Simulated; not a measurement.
# SiH3Br (singlet): inputs that go wrong at distance Br1–H2 along a hydrogen transfer = 1.849 Å

1 input is run for SiH3Br (singlet) as typed; the log has to tell whether the result can be used and what must change.

The runs use an electronic-structure code, Gaussian basis; the settings change from run to run.

### 1 What is computed

The geometry derives from fragments relaxed apart (PBE0/def2-TZVP) and kept rigid, so it is no stationary point. A hydrogen atom is moved between rigid fragments. No spin-orbit coupling is included. The filled d shell of Br counts as core when cores are frozen.

5 atoms, charge 0, spin multiplicity 1.

Atoms are counted from 1 here; the program's logs count them from 0.

Bond lengths: H2–Si3 1.440 Å, Si3–H4 1.526 Å, Si3–H5 1.526 Å. Angles: H2–Si3–H4 113.7°, H2–Si3–H5 113.7°, H4–Si3–H5 91.2°.

### 2 Try 1

Contents of in.yaml:

```yaml
crystal:
  periodic: [false, false, false]
  atoms:
    - {symbol: Br, position_ang: [-0.919720, 0.015876, 0.000000]}
    - {symbol: H, position_ang: [0.929280, 0.015876, 0.000000]}
    - {symbol: Si, position_ang: [2.369280, 0.015876, 0.000000]}
    - {symbol: H, position_ang: [2.981460, -0.858408, 1.090012]}
    - {symbol: H, position_ang: [2.981460, -0.858408, -1.090012]}
basis:
  gaussian: {orbitals: STO-3G}
magnetization: {spin_polarized: false, initial_magnetization: 1}
correlation: {method: ccsdt_q, electrons: all}
accuracy: high
output: {forces: true}
```

On the command line:

```bash
$ dft run in.yaml --threads 1 --pin off --events-out ev --progress --plain --max-ram 2393MiB
```

The program printed:

```text
Error: a molecule whose nuclei and cores have a total charge of 52 cannot have a net charge of 0 together with 1 unpaired electrons
```

Run time: 0.03 s. Hardware: 1 thread of Arm Neoverse V2, shared host.

What is wrong: The run was refused. The number of unpaired electrons doesn't fit the electron count. Fix: make charge and initial_magnetization agree.

### 3 How the runs ended

```
try                    level    ended                                                            cause    time
  1  CCSDT(Q) on ROHF/STO-3G  refused  the number of unpaired electrons doesn't fit the electron count  0.03 s
```

1 refused.
